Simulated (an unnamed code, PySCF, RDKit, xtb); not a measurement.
# CH3CuNSe−: a search for the lowest isomer

Only the formula CH3CuNSe− is given (charge -1). Aim: find the structure of lowest free energy at 298.15 K, then its properties.

The funnel: GFN2-xTB relaxations, single points with a density functional, relaxations at PBE0-D3(BJ)/def2-SVPD, harmonic vibrations, and a last energy at a higher level. All values are calculated.

5 further runs of the same task are left out: 1 for a known fault of the program, 4 set aside as unsound or not needed.

### Step 1. Candidates

A program enumerates the bonding patterns with one Lewis structure each (two rings at most, one unusual centre or charged pair), with their diastereomers. O–O, O–halogen and N–halogen bonds and N–N–N chains are not drawn. 

c016 [Cu][CH2][N-][SeH]; c023 [Se-][C@@H]1[NH2+][Cu-]1; c038 C=N[Se][CuH-]; c045 C=[N+]([CuH-])[Se-]; c057 [Cu][NH][CH-][SeH]; c096 C[Se][N-][Cu]; c116 [CH3][Cu-][N]=[Se]; c172 [CH2]1[Cu-][NH][Se]1; c202 [CuH-][CH2]N=[Se]; c252 C[N]([Cu])[Se-]; c282 C[N@]1[Cu-][Se]1; c283 N[C@H]([Cu])[Se-]; c296 [CuH-]/[CH]=[NH+]/[Se-]; c324 [CuH-]/[CH]=N\[SeH]; c340 [CH2-][N]([Cu])[SeH]; c341 [Cu][NH2+][CH-][Se-]; c388 [CuH-]/[CH]=[NH+]\[Se-]; c416 [Cu][CH-][NH2+][Se-]; c478 [CuH-][C@@H]1N[Se]1; c484 [CuH-][NH]C=[Se]; c491 [CH2-]N[Se][Cu]; c494 [Cu][Se@@H]1C[N-]1; c509 [CH2-][N@H+]([Cu])[Se-]; c527 [Cu][CH2]N[Se-]; c535 [Cu][CH-]N[SeH]; c541 [NH-]/C=[SeH]\[Cu]; c558 [CuH-]/[N]=C\[SeH]; c564 [SeH][N@]1[CH2][Cu-]1; c573 N[CH-][Se][Cu]; c581 [NH-]C[Se][Cu]; c585 [NH2][Cu-][CH]=[Se]; c625 C[Se@](=[N-])[Cu]; c655 [Cu][NH]C[Se-]; c656 N[C@@H]1[Cu-][Se]1; c670 [Se-][N@@H+]1[CH2][Cu-]1; c678 [NH-][Se][CH2][Cu]; c697 [CuH-]/[N]=C/[SeH]; c703 [N-]=[SeH][CH2][Cu]; c718 [NH-]/[SeH]=[CH]/[Cu]; c721 [CuH-][N@]1C[Se]1; and 20 more.

Candidates are built by distance geometry, with a force field where one applies, in up to four conformers (letters a to d). 6 starts with atoms placed at random are added, to find patterns that the rules miss.

### Step 2. First filter: tight binding

All 86 starts are relaxed the same way. One of them, c741a (enumerated, embedded by distance geometry and UFF), in full:

Contents of start.xyz:

```xyz
7
c741a
C      1.098668    -0.889371     0.615980
Cu     3.391051    -1.612332    -1.317871
N      2.974449    -0.382416     2.284054
Se     2.541595    -1.769511     1.032582
H      0.754771     0.022675     1.045462
H      0.413195    -1.367234    -0.149997
H      2.505049    -0.684000     3.209072
```

Started as:

```console
xtb start.xyz --gfn 2 --opt --chrg -1
```

Log, shortened:

```text
* xtb version 6.7.1
[...]
          :  # basis functions                  31          :
[...]
          :  # electrons                        30          :
[...]
          :  Hamiltonian                  GFN2-xTB          :
[...]
          :  net charge                         -1          :
          :  unpaired electrons                  0          :
[...]
   *** convergence criteria satisfied after 17 iterations ***
[...]
   *** GEOMETRY OPTIMIZATION CONVERGED AFTER 39 ITERATIONS ***
[...]
   *** convergence criteria satisfied after 3 iterations ***
[...]
         ::                     SUMMARY                     ::
         :::::::::::::::::::::::::::::::::::::::::::::::::::::
         :: total energy             -13.722328055982 Eh    ::
         :: gradient norm              0.001014065339 Eh/a0 ::
         :: HOMO-LUMO gap              2.038516880995 eV    ::
         ::.................................................::
         :: SCC energy               -13.787080804354 Eh    ::
         :: -> isotropic ES            0.107921929964 Eh    ::
         :: -> anisotropic ES         -0.009692433243 Eh    ::
         :: -> anisotropic XC          0.003680172508 Eh    ::
         :: -> dispersion             -0.005426979138 Eh    ::
         :: repulsion energy           0.064752748372 Eh    ::
         :: add. restraining           0.000000000000 Eh    ::
         :: total charge              -1.000000000000 e     ::
         :::::::::::::::::::::::::::::::::::::::::::::::::::::
[...]
        15        2.0000           -0.1450514              -3.9470 (HOMO)
        16                         -0.0701372              -1.9085 (LUMO)
[...]
     #   Z          covCN         q      C6AA      α(0)
     1   6          2.817    -0.120    31.044     9.129
     2  29          0.870     0.153   148.482    27.852
     3   7          1.768    -0.337    29.547     8.049
     4  34          2.795    -0.701   260.697    28.134
     5   1          0.924    -0.050     4.093     3.164
     6   1          0.923    -0.066     4.497     3.316
     7   1          0.893     0.120     1.619     1.991
[...]
     #   Z sym  total        # sym  WBO       # sym  WBO       # sym  WBO
 ---------------------------------------------------------------------------
     1   6      3.452 --     4      1.491     6      0.929     5      0.904
     2  29      1.120 --     4      0.906     3      0.148
     3   7      3.018 --     4      1.879     7      0.910     2      0.148
     4  34      4.463 --     3      1.879     1      1.491     2      0.906
     5   1      0.997 --     1      0.904
     6   1      0.996 --     1      0.929
     7   1      0.986 --     3      0.910
 ---------------------------------------------------------------------------
[...]
molecular dipole:
                 x           y           z       tot (Debye)
 q only:       -3.831       2.828      -2.895
   full:       -4.539       2.324      -2.798      14.783
molecular quadrupole (traceless):
[...]
          | TOTAL ENERGY              -13.722328055982 Eh   |
          | GRADIENT NORM               0.001014065339 Eh/α |
          | HOMO-LUMO GAP               2.038516880995 eV   |
           -------------------------------------------------
[...]
```

### Step 3. The minima found

83 of the 86 relaxations converged; 30 ended on a minimum already found. 53 distinct structures remain, the lowest 22 here:

```tsv
label	start	SMILES after	spin	energy (kcal/mol)	note
c001	random and drawn	[CuH][NH][CH][Se] ‡	singlet	0.0	
c829b	drawn	[NH][CH][Se][CuH] ‡	singlet	21.4	
c558a	drawn	[CH][N][CuH].[SeH] ‡	singlet	22.0	fell apart
c202a	drawn	[CH2][N]([CuH])[Se] ‡	singlet	22.3	bonds changed
c416a	drawn	[NH][C][CuH].[SeH] ‡	singlet	25.4	fell apart
c829a	drawn	[NH][CH][Se][CuH] ‡	singlet	27.4	
c812	random	[CuH2][CH][N][Se] ‡	singlet	27.7	
c038a	drawn	[CH2][N][Se][CuH] ‡	singlet	28.3	
c581a	drawn	[Se][Cu]1[CH2][NH]1 ‡	singlet	28.4	bonds changed
c296a	drawn	[CuH][CH][NH][Se] ‡	singlet	29.2	
c340a	drawn	[CH2][N][CuH][Se] ‡	singlet	29.5	bonds changed
c777a	drawn	[NH2][C]([CuH])[Se] ‡	singlet	31.5	
c509a	drawn	[CH2][NH][Cu][Se] ‡	singlet	32.9	bonds changed
c908a	drawn	[CH][N].[CuH][SeH] ‡	singlet	38.9	fell apart
c905a	drawn	[CuH][CH][N][SeH] ‡	singlet	43.6	
c721a	drawn	[CuH][N]1[CH2][Se]1 ‡	singlet	43.9	
c564a	drawn	[CH2][N][Cu][SeH] ‡	singlet	44.9	bonds changed
c159	random	[CH][N].[CuH2][Se] ‡	singlet	46.6	fell apart
c478a	drawn	[CuH][CH]1[NH][Se]1 ‡	singlet	50.4	
c478b	drawn	[CuH][CH]1[NH][Se]1 ‡	singlet	52.5	
c324a	drawn	[CuH][CH][N][SeH] ‡	singlet	53.5	
c573b	drawn	[NH2][CH][Cu][Se] ‡	singlet	53.8	bonds changed
```

‡ marks the bonded skeleton alone, with all bonds drawn single: no Lewis structure was assigned that passes a check against the bond lengths.

### Step 4. Screening with a density functional

A choice of the minima (the low ones first, few conformers of a pattern, up to a cap) and the lowest that fell apart get a single point at r2SCAN-D4/def2-SVPD on the tight-binding geometry, and one at HF/STO-3G for comparison. The lowest singlets are also tried as triplets at the same geometry (label ending in t). The first, c001:

Contents of input.yaml:

```yaml
crystal:
  periodic: [false, false, false]
  atoms:
    - {symbol: C, position_ang: [-0.804599, -0.914010, 0.963480]}
    - {symbol: Cu, position_ang: [1.128691, -0.646120, -1.172934]}
    - {symbol: "N", position_ang: [0.297340, -0.460540, 0.481804]}
    - {symbol: Se, position_ang: [-1.451545, -0.608186, 2.654148]}
    - {symbol: H, position_ang: [0.804045, 0.113401, 1.161498]}
    - {symbol: H, position_ang: [1.769113, -0.803368, -2.483195]}
    - {symbol: H, position_ang: [-1.427834, -1.536897, 0.327699]}
basis:
  gaussian:
    orbitals: def2-SVPD
total_charge: -1
hamiltonian:
  xc: {name: r2SCAN}
  dispersion: d4
scf:
  lower_state_search: off
```

Started as:

```console
dft run input.yaml --threads 2 --pin off --max-ram 4350MiB --events-out events.jsonl --progress --plain --runs-dir runs
```

Log, shortened:

```text
Warning: RAYON_NUM_THREADS=2 ignored (pool sized by the plan → 2); use --threads N
Functional definition: r2SCAN
  name "r2SCAN"
[...]
1387 factors; their error is unknown
[...]
mean field -112550.80977055 eV, -4136.1659693889 hartree, gradient 4.5e-6 eV, S^2 0.000000; 0 other end points of the search recorded, 0 dependent functions left out
reference -112550.80978851 eV, -4136.1659700488 hartree; 40, 40 occupied and 99, 99 virtual orbitals, 1387 factors
Total energy: -112550.85264153 eV, -4136.1675448681 hartree
Checks for a lower state left out: stability, starts, cluster_reference, orbital_swaps, neighbouring_geometries, increment
```

It took 2.9 s on 2 threads of Arm Neoverse V2, shared host.

Relative energies in kcal/mol, each column from its lowest structure that stays in one piece:

```tsv
label	SMILES	spin	GFN2-xTB	HF/STO-3G	r2SCAN-D4/def2-SVPD
c001	[CuH][NH][CH][Se] ‡	singlet	0.0	9.9	0.0
c829b	[NH][CH][Se][CuH] ‡	singlet	21.4	0.0	6.6
c829a	[NH][CH][Se][CuH] ‡	singlet	27.4	5.3	10.9
c202a	[CH2][N]([CuH])[Se] ‡	singlet	22.3	27.8	25.1
c558a	[CH][N][CuH].[SeH] ‡	singlet	22.0	62.2	28.3
c001t	[CuH][NH][CH][Se] ‡	triplet	–	–	69.9
c829bt	[NH][CH][Se][CuH] ‡	triplet	–	–	93.1
```

‡ marks the bonded skeleton alone, with all bonds drawn single: no Lewis structure was assigned that passes a check against the bond lengths.

### Step 5. Third filter: density-functional geometries

3 candidates are relaxed at PBE0-D3(BJ)/def2-SVPD (chosen among the lowest in one piece). The first, c001:

Contents of input.yaml:

```yaml
basis:
  gaussian:
    orbitals: def2-SVPD
crystal:
  periodic: [false, false, false]
  atoms:
    - {symbol: C, position_ang: [-0.804599, -0.914010, 0.963480]}
    - {symbol: Cu, position_ang: [1.128691, -0.646120, -1.172934]}
    - {symbol: N, position_ang: [0.297340, -0.460540, 0.481804]}
    - {symbol: Se, position_ang: [-1.451545, -0.608186, 2.654148]}
    - {symbol: H, position_ang: [0.804045, 0.113401, 1.161498]}
    - {symbol: H, position_ang: [1.769113, -0.803368, -2.483195]}
    - {symbol: H, position_ang: [-1.427834, -1.536897, 0.327699]}
scf:
  lower_state_search: "off"
total_charge: -1
relax:
  f_tol: 0.003
hamiltonian:
  xc: {name: PBE0}
  dispersion: d3bj
```

Started as:

```console
dft run input.yaml --threads 2 --pin off --max-ram 4350MiB --events-out events.jsonl --progress --plain --runs-dir runs
```

Log, shortened:

```text
Warning: RAYON_NUM_THREADS=2 ignored (pool sized by the plan → 2); use --threads N
[...]
Functional definition: PBE0
  name "PBE0"
[...]
1494 factors; integrals over basis functions are off by at most 2.7e-4 eV
[...]
mean field -112535.17402636 eV, -4135.5913663882 hartree, gradient 2.4e-6 eV, S^2 0.000000; 0 other end points of the search recorded, 0 dependent functions left out
[...]
reference -112535.17406503 eV, -4135.5913678090 hartree; 40, 40 occupied and 99, 99 virtual orbitals, 1494 factors
relax step   1: F+E_penalty+E_count = -112535.31730590 eV  Δ(F+E_penalty+E_count) = +0.000e0 eV  max|allowed force component| = 7.986e-1 eV/Å  Δτ_max = 0.0000 Å  (17 SCF iters, accepted)
[...]
relax step   7: F+E_penalty+E_count = -112535.38910724 eV  Δ(F+E_penalty+E_count) = -2.123e-5 eV  max|allowed force component| = 2.013e-2 eV/Å  Δτ_max = 0.0016 Å  (16 SCF iters, accepted)
[...]
relax step   8: F+E_penalty+E_count = -112535.38912472 eV  Δ(F+E_penalty+E_count) = -1.748e-5 eV  max|allowed force component| = 1.947e-3 eV/Å  Δτ_max = 0.0012 Å  (16 SCF iters, accepted)
Total energy: -112535.38916381 eV, -4135.5992725435 hartree
Atom 0 at    -0.786756    -0.893299     0.987617 Å, force    -0.001313    -0.001072    -0.000706 eV/Å
Atom 1 at     1.114346    -0.662558    -1.192960 Å, force    -0.000020    -0.000276    -0.000488 eV/Å
Atom 2 at     0.336098    -0.418179     0.532725 Å, force     0.000203     0.000817     0.001947 eV/Å
Atom 3 at    -1.533086    -0.652680     2.657342 Å, force     0.000721    -0.000077    -0.001059 eV/Å
Atom 4 at     0.800511     0.144917     1.245610 Å, force    -0.000002    -0.000043    -0.000432 eV/Å
Atom 5 at     1.734619    -0.859552    -2.573818 Å, force     0.000099     0.000019    -0.000119 eV/Å
Atom 6 at    -1.350521    -1.514367     0.275984 Å, force     0.000312     0.000633     0.000857 eV/Å
Dipole moment:    -0.086670     0.084144     0.332210 e Å
Checks for a lower state left out: stability, starts, cluster_reference, orbital_swaps, neighbouring_geometries, increment
```

It took 28 s on 2 threads of Arm Neoverse V2, shared host.

Energy change by step (eV): 0.0000, -0.0527, -0.0671, -0.0699, -0.0715, -0.0718, -0.0718, -0.0718.

After the run. Bond lengths: C1–N3 1.301 Å, Cu2–N3 1.909 Å, C1–Se4 1.845 Å, N3–H5 1.020 Å, Cu2–H6 1.527 Å, C1–H7 1.100 Å. Angles: C1–N3–Cu2 128.4°, N3–C1–Se4 128.2°, C1–N3–H5 110.5°, Cu2–N3–H5 121.1°, N3–C1–H7 115.0°, Se4–C1–H7 116.9°, N3–Cu2–H6 179.9°.

### Step 6. After refinement

```tsv
label	spin	r2SCAN-D4/def2-SVPD (kcal/mol)	PBE0-D3(BJ)/def2-SVPD, relaxed (kcal/mol)	time
c001	singlet	0.0	0.0	28 s
c829b	singlet	6.6	4.5	24 s
c829a	singlet	10.9	8.5	25 s
```

c001: Bond lengths: C1–N3 1.301 Å, Cu2–N3 1.909 Å, C1–Se4 1.845 Å, N3–H5 1.020 Å, Cu2–H6 1.527 Å, C1–H7 1.100 Å. Angles: C1–N3–Cu2 128.4°, N3–C1–Se4 128.2°, C1–N3–H5 110.5°, Cu2–N3–H5 121.1°, N3–C1–H7 115.0°, Se4–C1–H7 116.9°, N3–Cu2–H6 179.9°.

c829b: Bond lengths: C1–N3 1.276 Å, C1–Se4 1.898 Å, Cu2–Se4 2.338 Å, N3–H5 1.024 Å, C1–H6 1.101 Å, Cu2–H7 1.539 Å. Angles: N3–C1–Se4 128.0°, C1–Se4–Cu2 99.3°, C1–N3–H5 110.0°, N3–C1–H6 117.6°, Se4–C1–H6 114.4°, Se4–Cu2–H7 179.1°.

c829a: Bond lengths: C1–N3 1.280 Å, C1–Se4 1.885 Å, Cu2–Se4 2.341 Å, N3–H5 1.022 Å, C1–H6 1.106 Å, Cu2–H7 1.541 Å. Angles: N3–C1–Se4 124.5°, C1–Se4–Cu2 97.2°, C1–N3–H5 109.6°, N3–C1–H6 122.1°, Se4–C1–H6 113.4°, Se4–Cu2–H7 178.2°.

### Step 7. Harmonic analysis of the finalists

The lowest few in one piece go on as finalists. Harmonic vibrations at PBE0-D3(BJ)/def2-SVPD test each finalist and give the zero-point energy and the thermal terms. The first, c001:

Contents of input.yaml:

```yaml
basis:
  gaussian:
    orbitals: def2-SVPD
crystal:
  periodic: [false, false, false]
  atoms:
    - {symbol: C, position_ang: [-0.786756, -0.893299, 0.987617]}
    - {symbol: Cu, position_ang: [1.114346, -0.662558, -1.192960]}
    - {symbol: "N", position_ang: [0.336098, -0.418179, 0.532725]}
    - {symbol: Se, position_ang: [-1.533086, -0.652680, 2.657342]}
    - {symbol: H, position_ang: [0.800511, 0.144917, 1.245610]}
    - {symbol: H, position_ang: [1.734619, -0.859552, -2.573818]}
    - {symbol: H, position_ang: [-1.350521, -1.514367, 0.275984]}
phonons: {}
total_charge: -1
hamiltonian:
  xc: {name: PBE0}
  dispersion: d3bj
scf:
  lower_state_search: "off"
```

Started as:

```console
dft run input.yaml --threads 2 --pin off --max-ram 4350MiB --events-out events.jsonl --progress --plain --runs-dir runs
```

Log, shortened:

```text
Warning: RAYON_NUM_THREADS=2 ignored (pool sized by the plan → 2); use --threads N
Functional definition: PBE0
  name "PBE0"
[...]
1493 factors; integrals over basis functions are off by at most 3.8e-4 eV
[...]
mean field -112535.24699532 eV, -4135.5940479478 hartree, gradient 2.3e-6 eV, S^2 0.000000; 0 other end points of the search recorded, 0 dependent functions left out
[...]
reference -112535.24703441 eV, -4135.5940493845 hartree; 40, 40 occupied and 99, 99 virtual orbitals, 1493 factors
[...]
1493 factors; integrals over basis functions are off by at most 3.8e-4 eV
mean field -112535.24680230 eV, -4135.5940408547 hartree, gradient 1.7e-6 eV, S^2 0.000000; 0 other end points of the search recorded, 0 dependent functions left out
[...]
reference -112535.24684139 eV, -4135.5940422911 hartree; 40, 40 occupied and 99, 99 virtual orbitals, 1493 factors
[...]
Total energy: -112535.38916363 eV, -4135.5992725371 hartree
Atom 0 at    -0.786756    -0.893299     0.987617 Å, force    -0.001285    -0.001054    -0.000705 eV/Å
Atom 1 at     1.114346    -0.662558    -1.192960 Å, force    -0.000018    -0.000277    -0.000492 eV/Å
Atom 2 at     0.336098    -0.418179     0.532725 Å, force     0.000177     0.000802     0.001945 eV/Å
Atom 3 at    -1.533086    -0.652680     2.657342 Å, force     0.000719    -0.000078    -0.001058 eV/Å
Atom 4 at     0.800511     0.144917     1.245610 Å, force    -0.000001    -0.000040    -0.000423 eV/Å
Atom 5 at     1.734619    -0.859552    -2.573818 Å, force     0.000098     0.000019    -0.000118 eV/Å
Atom 6 at    -1.350521    -1.514367     0.275984 Å, force     0.000309     0.000628     0.000852 eV/Å
Dipole moment:    -0.086671     0.084144     0.332210 e Å
Vibrations: 96.41 116.50 215.12 466.25 473.51 578.30 735.91 777.91 1029.14 1226.22 1375.97 1566.22 1732.67 3103.43 3518.18 cm⁻¹, zero-point energy 1.054594 eV
Checks for a lower state left out: stability, starts, cluster_reference, orbital_swaps, neighbouring_geometries, increment
```

Wall time 2.1 min (2 threads of Arm Neoverse V2, shared host).

### Step 8. Zero-point energy and free-energy terms

At 298.15 K and 1 atm, ideal gas, rigid rotor and harmonic oscillator:

```tsv
label	SMILES	spin	point group	lowest mode (cm⁻¹)	zero-point (kcal/mol)	G − E (kcal/mol)
c001	[CuH][NH][CH][Se] ‡	singlet	Cs	96	24.3	4.8
c829b	[NH][CH][Se][CuH] ‡	singlet	Cs	77	23.5	3.4
c829a	[NH][CH][Se][CuH] ‡	singlet	Cs	79	23.3	3.3
```

‡ marks the bonded skeleton alone, with all bonds drawn single: no Lewis structure was assigned that passes a check against the bond lengths.

### Step 9. Energies at the top level

Each finalist gets a single point at CCSD(T)/def2-SVPD + MP2/def2-TZVPPD - MP2/def2-SVPD.

c001, CCSD(T)/def2-SVPD:

input.yaml: that of step 7 with these lines changed.

```diff
@@ -1,4 +1 @@
-basis:
-  gaussian:
-    orbitals: def2-SVPD
 crystal:
@@ -13,8 +10,5 @@
     - {symbol: H, position_ang: [-1.350521, -1.514367, 0.275984]}
-phonons: {}
+basis:
+  gaussian: {orbitals: def2-SVPD}
 total_charge: -1
-hamiltonian:
-  xc: {name: PBE0}
-  dispersion: d3bj
-scf:
-  lower_state_search: "off"
+correlation: {method: ccsd_t, frozen_orbitals: {Cu: 5, Se: 9, C: 1, H: 0, "N": 1}}
```

Started as:

```console
dft run input.yaml --threads 2 --pin off --max-ram 4350MiB --events-out events.jsonl --progress --plain --runs-dir runs
```

Log, shortened:

```text
Warning: RAYON_NUM_THREADS=2 ignored (pool sized by the plan → 2); use --threads N
Functional definition: HF
  name "HF"
[...]
1388 factors; integrals over basis functions are off by at most 1.1e-3 eV
[...]
mean field -112445.47300582 eV, -4132.2949146848 hartree, gradient 1.6e-6 eV, S^2 0.000000; 0 other end points of the search recorded, 0 dependent functions left out
16 core orbitals not correlated: weight in the atoms' cores, before any rotation towards them, 1.000 or more for the frozen orbitals, at most 0.000 for the correlated occupied ones
reference -112445.47300582 eV, -4132.2949146848 hartree; 24, 24 occupied and 99, 99 virtual orbitals, 1388 factors
second order -27.41592347 eV of doubles, -0.00000000 eV of singles
cycle   1  -24.76188833 eV  change     2.7e0 eV  update   2.5e-1
[...]
cycle  15  -26.41483535 eV  change    9.4e-6 eV  update   1.4e-5
perturbative correction -1.20120737 eV, -0.0441435565 hartree
Total energy: -112473.08904853 eV, -4133.3097855357 hartree
```

Run time: 53 s. Hardware: 2 threads of Arm Neoverse V2, shared host; peak memory 1.1 GiB.

### Step 10. c001 at MP2/def2-TZVPPD

input.yaml: that of step 9 with these lines changed.

```diff
@@ -11,4 +11,7 @@
 basis:
-  gaussian: {orbitals: def2-SVPD}
+  gaussian:
+    orbitals: def2-TZVPPD.json
 total_charge: -1
-correlation: {method: ccsd_t, frozen_orbitals: {Cu: 5, Se: 9, C: 1, H: 0, "N": 1}}
+correlation:
+  method: mp2
+  frozen_orbitals: {Cu: 5, Se: 9, C: 1, H: 0, "N": 1}
```

The basis set def2-TZVPPD is read from a file made from the Basis Set Exchange's data (not shown).

Started as:

```console
dft run input.yaml --threads 2 --pin off --max-ram 4350MiB --events-out events.jsonl --progress --plain --runs-dir runs
```

Log:

```text
Warning: RAYON_NUM_THREADS=2 ignored (pool sized by the plan → 2); use --threads N
Functional definition: HF
  name "HF"
  exchange = exact_x
  correlation = 0
1565 factors; integrals over basis functions are off by at most 7.0e-4 eV
mean field evaluation 1: about -112459.8918 eV, gradient 2.5e1 eV
mean field evaluation 2: about -112460.0581 eV, gradient 2.5e1 eV
mean field evaluation 4: about -112462.3650 eV, gradient 7.5e0 eV
mean field evaluation 8: about -112462.4692 eV, gradient 1.0e0 eV
mean field evaluation 16: about -112462.4746 eV, gradient 1.7e-6 eV
mean field -112462.47456158 eV, -4132.9197103348 hartree, gradient 1.7e-6 eV, S^2 0.000000; 0 other end points of the search recorded, 0 dependent functions left out
16 core orbitals not correlated: weight in the atoms' cores, before any rotation towards them, 1.000 or more for the frozen orbitals, at most 0.000 for the correlated occupied ones
reference -112462.47456158 eV, -4132.9197103348 hartree; 24, 24 occupied and 209, 209 virtual orbitals, 1565 factors
second order -42.41226361 eV of doubles, -0.00000000 eV of singles
Total energy: -112504.88682519 eV, -4134.4783322744 hartree
```

Wall time 7.5 s (2 threads of Arm Neoverse V2, shared host); peak memory 0.71 GiB.

(Continued in part 2 of 2.)
